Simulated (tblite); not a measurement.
# SnSiH4OF2 (SMILES [F][SnH]([F])[O][SiH3]) at GFN2-xTB

Aim: the vertical ionisation energy of SnSiH4OF2 at GFN2-xTB, from 2 runs. 

The calculation is run with tblite 0.8.0.

31 further runs of the same task are left out: 31 set aside as unsound or not needed.

## Step 1: The structure to begin with

The species is SnSiH4OF2 (9 atoms), meant as a singlet with charge 0. As SMILES, `[F][SnH]([F])[O][SiH3]`. The coordinates come from a PBE0-D4/def2-TZVP relaxation. This is one conformer, not always the lowest.

Bond lengths: F1–Sn2 1.900 Å, Sn2–F3 1.900 Å, Sn2–O4 1.916 Å, O4–Si5 1.647 Å, Sn2–H6 1.682 Å, Si5–H7 1.486 Å, Si5–H8 1.485 Å, Si5–H9 1.485 Å. Some angles: F1–Sn2–F3 103.9°, F1–Sn2–O4 106.5°, F3–Sn2–O4 106.4°, Sn2–O4–Si5 137.4°, F1–Sn2–H6 112.4°, F3–Sn2–H6 112.5°, O4–Sn2–H6 114.4°, O4–Si5–H7 110.8°, O4–Si5–H8 108.8°, O4–Si5–H9 108.9°.

## Step 2: Energy and forces at GFN2-xTB

calc.py

```python
# GFN2-xTB energy and gradient
import json
import numpy as np
from tblite.interface import Calculator
from tblite.interface import symbols_to_numbers

geometry = """
F      1.793200    -1.787400    -0.601200
Sn     1.457600    -0.445900     0.701400
F      2.331700     1.091400     0.006900
O     -0.421700    -0.078900     0.631500
Si    -1.520800     0.404100    -0.496200
H      2.025800    -0.876000     2.224700
H     -0.879100     0.549500    -1.829100
H     -2.601200    -0.611000    -0.575000
H     -2.096800     1.707700    -0.080300
"""
lines = [l.split() for l in geometry.strip().splitlines()]
symbols = [l[0] for l in lines]
numbers = np.array(symbols_to_numbers(symbols))
positions = np.array([l[1:4] for l in lines], float) / 0.5291772

calc = Calculator("GFN2-xTB", numbers, positions, charge=0, uhf=0)
calc.set("accuracy", 0.1)
calc.add("spin-polarization", 1.0)
result = calc.singlepoint()

print(f"Total energy: {result.get('energy'):.8f} Eh")
eps = np.atleast_2d(result.get("orbital-energies")) * 27.211386
occ = np.atleast_2d(result.get("orbital-occupations"))
filled = occ.sum(axis=0) if eps.shape[0] == 1 else occ[0]
homo = np.nonzero(filled > 0.5)[0].max()
print("  MO   occupation   energy/eV")
for i in range(max(0, homo - 4), min(eps.shape[1], homo + 5)):
    print(f"{i + 1:4d} {filled[i]:10.4f} {eps[0, i]:12.4f}")
mu = result.get("dipole") * 2.541746
print(f"dipole: {np.linalg.norm(mu):.4f} D, components " + " ".join(f"{c:.4f}" for c in mu))
q = result.get("charges")
g = result.get("gradient")
print("atom     charge      dE/dx        dE/dy        dE/dz   (Eh/bohr)")
for i, s in enumerate(symbols):
    print(f"{s:<2}{i + 1:<3} {q[i]:9.4f} {g[i, 0]:12.7f} {g[i, 1]:12.7f} {g[i, 2]:12.7f}")
print(f"gradient norm {np.linalg.norm(g):.6f} Eh/bohr")
out = {k: np.asarray(result.get(k)).tolist() for k in ("energy", "gradient", "charges", "dipole", "orbital-energies", "orbital-occupations")}
out.update(symbols=symbols, positions=(positions * 0.529177210903).tolist())
json.dump(out, open("results.json", "w"))
```

Launch:

```
python calc.py
```

Standard output:

```text
------------------------------------------------------------
  cycle        total energy    energy error   density error
------------------------------------------------------------
      1     -19.03534979864  -1.9079493E+01   2.6350556E-01
      2     -19.10417155053  -6.8821752E-02   1.5505080E-01
      3     -19.20683302199  -1.0266147E-01   1.7919930E-01
      4     -19.40316258365  -1.9632956E-01   8.9838530E-02
      5     -19.48902221290  -8.5859629E-02   2.1431436E-02
      6     -19.48990932223  -8.8710933E-04   1.8265900E-02
      7     -19.49040648025  -4.9715802E-04   5.1253733E-03
      8     -19.49039242673   1.4053518E-05   2.1802846E-03
      9     -19.49043069533  -3.8268595E-05   5.1907344E-04
     10     -19.49043095557  -2.6024214E-07   4.1820096E-04
     11     -19.49043177592  -8.2035089E-07   9.2140928E-05
     12     -19.49043181970  -4.3778755E-08   1.4743267E-05
     13     -19.49043182021  -5.1146642E-10   7.9621778E-06
     14     -19.49043182020   1.5166535E-11   3.3472102E-06
     15     -19.49043182033  -1.2941825E-10   2.1721115E-06
     16     -19.49043182034  -9.0594199E-12   2.9883519E-07
------------------------------------------------------------

 total:                                   0.015 sec
Total energy: -19.49043182 Eh
  MO   occupation   energy/eV
  12     1.0000     -13.5306
  13     1.0000     -13.5197
  14     1.0000     -13.4296
  15     1.0000     -11.6394
  16     1.0000     -11.6150
  17     0.0000      -8.3146
  18     0.0000      -5.1357
  19     0.0000      -4.9730
  20     0.0000      -4.8329
dipole: 3.1747 D, components -0.6483 -0.5054 3.0664
atom     charge      dE/dx        dE/dy        dE/dz   (Eh/bohr)
F 1     -0.2563   -0.0011593    0.0026520    0.0037813
Sn2      0.5227    0.0068242    0.0006631   -0.0092923
F 3     -0.2567   -0.0023295   -0.0033538    0.0025126
O 4     -0.4289    0.0006386   -0.0003943    0.0010923
Si5      0.5346    0.0062378   -0.0035542    0.0099003
H 6      0.1148    0.0021166   -0.0011246    0.0035528
H 7     -0.0749    0.0019363    0.0009324   -0.0063129
H 8     -0.0774   -0.0082718   -0.0027252   -0.0037285
H 9     -0.0778   -0.0059929    0.0069046   -0.0015056
gradient norm 0.023849 Eh/bohr
```

Wall time 0.31 s (1 thread of Intel Xeon at 2.50GHz (Skylake/Cascade Lake), shared host).

## Step 3: The doublet cation

job.py

```python
# GFN2-xTB energy and gradient with ASE
import json
import numpy as np
from ase import Atoms
from ase.units import Bohr
from tblite.ase import TBLite
from ase.units import kJ, mol as mol_
from ase.units import Debye

system = Atoms(["F", "Sn", "F", "O", "Si", "H", "H", "H", "H"], positions=Bohr * np.array([
    [3.388657, -3.377696, -1.136103],
    [2.754465, -0.842629, 1.325454],
    [4.406274, 2.062447, 0.013039],
    [-0.796898, -0.149099, 1.193362],
    [-2.873895, 0.763638, -0.937682],
    [3.828207, -1.655400, 4.204074],
    [-1.661258, 1.038405, -3.456498],
    [-4.915556, -1.154623, -1.086593],
    [-3.962378, 3.227085, -0.151745],
]))
start = system.get_positions()

system.calc = TBLite(
    method="GFN2-xTB",
    charge=1,
    multiplicity=2,
    accuracy=0.1,
    spin_polarization=1.0,
)
print(f"Energy: {system.get_potential_energy() / (kJ / mol_):.6f} kJ/mol")
print(f"Dipole: {np.linalg.norm(system.get_dipole_moment()) / Debye:.4f} D")
print("Charges:", np.round(system.get_charges(), 4))
print("Forces (eV/angstrom):")
for a, F in zip(system, system.get_forces()):
    print(f"{a.symbol:<2} {F[0]:11.6f} {F[1]:11.6f} {F[2]:11.6f}")
json.dump(dict(energy=system.get_potential_energy(), forces=system.get_forces().tolist(), dipole=system.get_dipole_moment().tolist(), charges=system.get_charges().tolist(),
               symbols=system.get_chemical_symbols(), start=start.tolist(), final=system.positions.tolist()), open("results.json", "w"))
```

Launch:

```
python job.py
```

Standard output:

```text
------------------------------------------------------------
  cycle        total energy    energy error   density error
------------------------------------------------------------
      1     -18.57967339407  -1.8623816E+01   2.6135061E-01
      2     -18.79313475747  -2.1346136E-01   1.9923319E-01
      3     -18.92744236230  -1.3430760E-01   1.4117010E-01
      4     -18.95732021513  -2.9877853E-02   8.5272140E-02
      5     -18.95474990747   2.5703077E-03   3.6927376E-02
      6     -18.95561659825  -8.6669078E-04   1.6677397E-02
      7     -18.95886152975  -3.2449315E-03   7.1839965E-03
      8     -18.95891608047  -5.4550712E-05   5.7820372E-03
      9     -18.95883500422   8.1076246E-05   3.2445980E-03
     10     -18.95892539892  -9.0394704E-05   2.0039453E-03
     11     -18.95892742648  -2.0275522E-06   2.0655546E-03
     12     -18.95894073500  -1.3308519E-05   8.1930425E-04
     13     -18.95894057899   1.5600415E-07   6.1889411E-04
     14     -18.95894101737  -4.3838054E-07   3.0817694E-04
     15     -18.95894107628  -5.8908650E-08   2.0256480E-04
     16     -18.95894109163  -1.5346775E-08   3.9360081E-05
     17     -18.95894109458  -2.9550584E-09   1.4855241E-05
     18     -18.95894109486  -2.8092018E-10   3.1162284E-06
     19     -18.95894109487  -4.1957549E-12   9.8759509E-07
------------------------------------------------------------

 total:                                   0.028 sec
Energy: -49776.692996 kJ/mol
Dipole: 5.9798 D
Charges: [-0.1988  0.5474 -0.2003 -0.3464  0.58    0.2211  0.1197  0.1385  0.1388]
Forces (eV/angstrom):
F    -0.260534    0.068660   -0.195856
Sn    2.090912   -0.635159    1.080422
F    -0.256764    0.113138   -0.187463
O    -2.466125    0.870034   -1.660065
Si    1.200625   -0.495758    1.036656
H    -0.249935    0.096370   -0.235736
H     0.067813    0.018957   -0.151254
H    -0.090987   -0.162871    0.129118
H    -0.035005    0.126630    0.184177
```

Wall time 0.37 s (1 thread of Intel Xeon at 2.50GHz (Skylake/Cascade Lake), shared host).

## Step 4: What came out

At GFN2-xTB:

| quantity | value |
| --- | --- |
| singlet SnSiH4OF2: total energy | -19.49043 Eh |
| singlet SnSiH4OF2: dipole moment | 3.17 D |
| singlet SnSiH4OF2: HOMO energy | -11.62 eV |
| singlet SnSiH4OF2: LUMO energy | -8.31 eV |
| singlet SnSiH4OF2: HOMO–LUMO gap | 3.30 eV |
| singlet SnSiH4OF2: largest force on an atom | 0.629 eV/Å |
| doublet cation: total energy | -18.95894 Eh |
| doublet cation: largest force on an atom | 3.098 eV/Å |
| vertical ionisation energy (to the doublet cation) | 14.463 eV |

What this shows: The vertical ionisation energy comes to 14.46 eV (334 kcal/mol). The largest force (singlet SnSiH4OF2) is 0.63 eV/Å: the shape isn't a stationary point for this species at this level. No empirical shift is applied, and without it xTB methods put this difference several eV too high. Mulliken charges (doublet cation) run from -0.35 on O4 to +0.58 on Si5.
